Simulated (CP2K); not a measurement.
**C2H7B2FO (SMILES BCCOBF): MNDO**

What is the energy change on altering one bond length of C2H7B2FO at MNDO? 

The results are computed with CP2K 2026.2.

4 further runs of the same task are left out: 3 that didn't finish, 1 set aside as unsound or not needed.

## 1. The structure to begin with

C2H7B2FO: 13 atoms, total charge 0, spin state singlet. As SMILES, `BCCOBF`. Geometry: relaxed at GFN2-xTB. This is one conformer, not always the lowest.

Bond lengths: B1–C2 1.567 Å, C2–C3 1.529 Å, C3–O4 1.415 Å, O4–B5 1.321 Å, B5–F6 1.329 Å, B1–H7 1.168 Å, B1–H8 1.168 Å, C2–H9 1.096 Å, C2–H10 1.095 Å, C3–H11 1.097 Å, C3–H12 1.095 Å, B5–H13 1.179 Å. Some angles: B1–C2–C3 116.7°, C2–C3–O4 110.4°, C3–O4–B5 125.1°, O4–B5–F6 116.0°, B1–C2–H9 108.7°, B1–C2–H10 110.2°, C3–C2–H9 107.9°, C3–C2–H10 108.3°, C2–B1–H7 121.2°, C2–B1–H8 118.6°.

## 2. Energy and forces at MNDO

Contents of molecule.xyz:

```xyz
13

B      1.012400    -2.102510    -0.183550
C      0.734450    -0.633150     0.284200
C     -0.672970    -0.089140     0.036820
O     -0.809680     1.200810     0.601420
B     -0.850190     2.329660    -0.083530
F     -0.938250     3.444250     0.635140
H      0.163990    -2.762970    -0.639340
H      2.090570    -2.534140    -0.061070
H      0.940070    -0.561810     1.357970
H      1.453350     0.052820    -0.174970
H     -0.883140    -0.054000    -1.039030
H     -1.418340    -0.726600     0.523730
H     -0.822280     2.436780    -1.257770
```

Contents of gas.inp:

```
&GLOBAL
    PROJECT gas
    RUN_TYPE ENERGY_FORCE
    PRINT_LEVEL MEDIUM
&END GLOBAL

&FORCE_EVAL
    METHOD Quickstep
    &DFT
        ! Quickstep
        &QS
            METHOD MNDO
            EPS_DEFAULT 1.0E-10
            &SE
                &COULOMB
                    CUTOFF [angstrom] 50
                    RC_RANGE [angstrom] 0
                &END COULOMB
                &EXCHANGE
                    CUTOFF [angstrom] 50
                    RC_RANGE [angstrom] 0
                &END EXCHANGE
            &END SE
        &END QS
        ! no periodic images
        &POISSON
            PERIODIC NONE
            POISSON_SOLVER ANALYTIC
        &END POISSON
        ! SCF settings
        &SCF
            SCF_GUESS ATOMIC
            EPS_SCF 1.0E-07
            MAX_SCF 40
            &OT
                MINIMIZER DIIS
                PRECONDITIONER FULL_SINGLE_INVERSE
            &END OT
            &OUTER_SCF
                EPS_SCF 1.0E-07
                MAX_SCF 10
            &END OUTER_SCF
        &END SCF
        ! extra output
        &PRINT
            &MOMENTS
                PERIODIC F
                REFERENCE COM
                MAX_MOMENT 1
            &END MOMENTS
            &MO_CUBES
                NLUMO 5
                NHOMO -1
                WRITE_CUBE F
            &END MO_CUBES
            &HIRSHFELD OFF
            &END HIRSHFELD
        &END PRINT
    &END DFT
    ! structure
    &SUBSYS
        ! vacuum box
        &CELL
            ABC 15.5 18.2 14.6
            PERIODIC NONE
        &END CELL
        &TOPOLOGY
            COORD_FILE_NAME molecule.xyz
            COORD_FILE_FORMAT XYZ
            &CENTER_COORDINATES
            &END CENTER_COORDINATES
        &END TOPOLOGY
    &END SUBSYS
    &PRINT
        &FORCES ON
        &END FORCES
    &END PRINT
&END FORCE_EVAL
```

The run is started by

```sh
$ OMP_NUM_THREADS=1 cp2k.psmp -i gas.inp -o gas.out
```

Standard output, shortened:

```text
CP2K| version string:                                       CP2K version 2026.2
[...]
 GLOBAL| Method name                                                        CP2K
[...]
 GLOBAL| Run type                                                   ENERGY_FORCE
[...]
                             - Atoms:                                         13
[...]
                             - Spherical basis functions:                     31
[...]
 Number of electrons:                                                         34
[...]
     1 OT DIIS     0.80E-01    0.0     0.33533533       -38.7891931031 -3.88E+01
[...]
    18 OT DIIS     0.80E-01    0.0     0.00000005       -47.7758914815 -1.68E-12
  *** SCF run converged in    18 steps ***
  Core-core repulsion energy [eV]:                           2719.95854491813316
  Core Hamiltonian energy [eV]:                             -2081.90584830467378
  Two-electron integral energy [eV]:                        -3876.20163761312051
  Electronic energy [eV]:                                   -4020.00666711123404
  Total energy [eV]:                                        -1300.04812219310088
  Atomic reference energy [eV]:                              1293.33669533524494
  Heat of formation [kcal/mol]:                              -154.76919233820973
[...]
 SE_DIPOLE| Moment [Debye]         -0.46673875       2.25227943       1.29411550
 SE_DIPOLE| Derivative [a.u.]       0.00000000       0.00000000       0.00000000
 *** WARNING in qs_scf_post_se.F:140 :: Printing of MO cube files not ***
 *** implemented for Semi-Empirical method.                           ***
 ENERGY| Total FORCE_EVAL ( QS ) energy [hartree]            -47.775891481530678
 FORCES| Atomic forces [hartree/bohr]
 FORCES|   Atom     x               y               z               |f|
 FORCES|      1 -2.59804600E-04  1.08993330E-02  3.78413980E-03   1.15404798E-02
 FORCES|      2 -2.87271376E-04 -1.76217551E-02 -5.97600913E-03   1.86097142E-02
 FORCES|      3  1.96122003E-03  1.79800612E-02  5.37928925E-03   1.88697043E-02
 FORCES|      4 -3.14883406E-04 -3.36708933E-02  2.56049921E-02   4.23018183E-02
 FORCES|      5 -3.33628323E-03  5.37338799E-02 -1.94703766E-02   5.72499450E-02
 FORCES|      6  5.15244451E-04 -1.35434866E-02 -1.98808809E-03   1.36983211E-02
 FORCES|      7  5.82290323E-03  7.70490320E-04  1.83507023E-03   6.15364446E-03
 FORCES|      8 -5.78706407E-03  1.45067151E-04 -1.50903555E-03   5.98233594E-03
 FORCES|      9  6.08105685E-03 -6.44911495E-03  1.78639404E-02   1.99421840E-02
 FORCES|     10  1.54106322E-02  4.71261437E-03 -1.11400421E-02   1.95907340E-02
 FORCES|     11 -5.42937121E-03 -3.96152909E-03 -1.86784489E-02   1.98508498E-02
 FORCES|     12 -1.47968900E-02 -1.09773160E-02  7.06761193E-03   1.97332349E-02
 FORCES|     13  4.20511102E-04 -2.01735095E-03 -2.77304332E-03   3.45489561E-03
[...]
```

It took 0.74 s on 1 thread of Arm Neoverse V1, shared host.

## 3. The distorted shape, same level

Contents of molecule.xyz:

```xyz
13

B      1.009609    -2.113223    -0.066117
C      0.731659    -0.643863     0.401633
C     -0.675761    -0.099853     0.154253
O     -0.812471     1.190097     0.718853
B     -0.852981     2.318947     0.033903
F     -0.941041     3.433537     0.752573
H      0.161199    -2.773683    -0.521907
H      2.087779    -2.544853     0.056363
H      0.937279    -0.572523     1.475403
H      1.450559     0.042107    -0.057537
H     -0.885931    -0.064713    -0.921597
H     -1.421131    -0.737313     0.641163
H     -0.822280     2.436780    -1.257770
```

Contents of run.inp:

```
&GLOBAL
   PROJECT_NAME run
   RUN_TYPE ENERGY_FORCE
   PRINT_LEVEL MEDIUM
&END GLOBAL
&FORCE_EVAL
   METHOD Quickstep
   &DFT
      &QS
         METHOD MNDO
         EPS_DEFAULT 1.0E-10
         &SE
            &COULOMB
               CUTOFF [angstrom] 50
               RC_RANGE [angstrom] 0
            &END COULOMB
            &EXCHANGE
               CUTOFF [angstrom] 50
               RC_RANGE [angstrom] 0
            &END EXCHANGE
         &END SE
      &END QS
      ! isolated system
      &POISSON
         PERIODIC NONE
         POISSON_SOLVER ANALYTIC
      &END POISSON
      ! SCF settings
      &SCF
         SCF_GUESS ATOMIC
         EPS_SCF 1.0E-07
         MAX_SCF 40
         &OT
            MINIMIZER DIIS
            PRECONDITIONER FULL_SINGLE_INVERSE
         &END OT
         &OUTER_SCF
            EPS_SCF 1.0E-07
            MAX_SCF 10
         &END OUTER_SCF
      &END SCF
      &PRINT
         &MOMENTS
            PERIODIC F
            REFERENCE COM
            MAX_MOMENT 1
         &END MOMENTS
         &MO_CUBES
            NLUMO 5
            NHOMO -1
            WRITE_CUBE F
         &END MO_CUBES
         &HIRSHFELD OFF
         &END HIRSHFELD
      &END PRINT
   &END DFT
   ! atoms, cell and kinds
   &SUBSYS
      ! box in angstrom
      &CELL
         ABC 15.5 18.2 14.7
         PERIODIC NONE
      &END CELL
      &TOPOLOGY
         COORD_FILE_NAME molecule.xyz
         COORD_FILE_FORMAT XYZ
         &CENTER_COORDINATES
         &END CENTER_COORDINATES
      &END TOPOLOGY
   &END SUBSYS
   ! extra output
   &PRINT
      &FORCES ON
      &END FORCES
   &END PRINT
&END FORCE_EVAL
```

The run is started by

```sh
$ OMP_NUM_THREADS=1 cp2k.psmp -i run.inp -o run.out
```

Standard output, shortened:

```text
CP2K| version string:                                       CP2K version 2026.2
[...]
 GLOBAL| Method name                                                        CP2K
[...]
 GLOBAL| Run type                                                   ENERGY_FORCE
[...]
                             - Atoms:                                         13
[...]
                             - Spherical basis functions:                     31
[...]
 Number of electrons:                                                         34
[...]
     1 OT DIIS     0.80E-01    0.0     0.33492280       -38.8320649566 -3.88E+01
[...]
    18 OT DIIS     0.80E-01    0.0     0.00000006       -47.7700584672 -1.65E-12
  *** SCF run converged in    18 steps ***
  Core-core repulsion energy [eV]:                           2714.05072373236180
  Core Hamiltonian energy [eV]:                             -2080.84498652681214
  Two-electron integral energy [eV]:                        -3866.19027001064615
  Electronic energy [eV]:                                   -4013.94012153213498
  Total energy [eV]:                                        -1299.88939779977318
  Atomic reference energy [eV]:                              1293.33669533524494
  Heat of formation [kcal/mol]:                              -151.10892058378448
[...]
 SE_DIPOLE| Moment [Debye]         -0.46646792       2.25244127       1.29113927
 SE_DIPOLE| Derivative [a.u.]       0.00000000       0.00000000       0.00000000
 *** WARNING in qs_scf_post_se.F:140 :: Printing of MO cube files not ***
 *** implemented for Semi-Empirical method.                           ***
 ENERGY| Total FORCE_EVAL ( QS ) energy [hartree]            -47.770058467150903
[...]
```

Wall time 0.74 s (1 thread of Arm Neoverse V1, shared host).

## 4. Results

Level: MNDO.

```
                                                          quantity            value
                                         first shape: total energy     -47.77589 Eh
                                        first shape: dipole moment           2.64 D
            first shape: heat of formation at this unrelaxed shape  -154.8 kcal/mol
                             first shape: largest force on an atom       2.944 eV/Å
                                     distorted shape: total energy     -47.77006 Eh
                                    distorted shape: dipole moment           2.64 D
        distorted shape: heat of formation at this unrelaxed shape  -151.1 kcal/mol
                         distorted shape: largest force on an atom       4.392 eV/Å
energy change with the B5–H13 bond stretched from 1.179 to 1.297 Å         0.159 eV
```

What this shows: With the B5–H13 bond stretched from 1.179 to 1.297 Å the energy rises by 0.16 eV (15.3 kJ/mol). The first shape isn't relaxed at this level, so the change isn't measured from a minimum. The largest force (first shape) is 2.94 eV/Å: the shape isn't a stationary point for this species at this level.
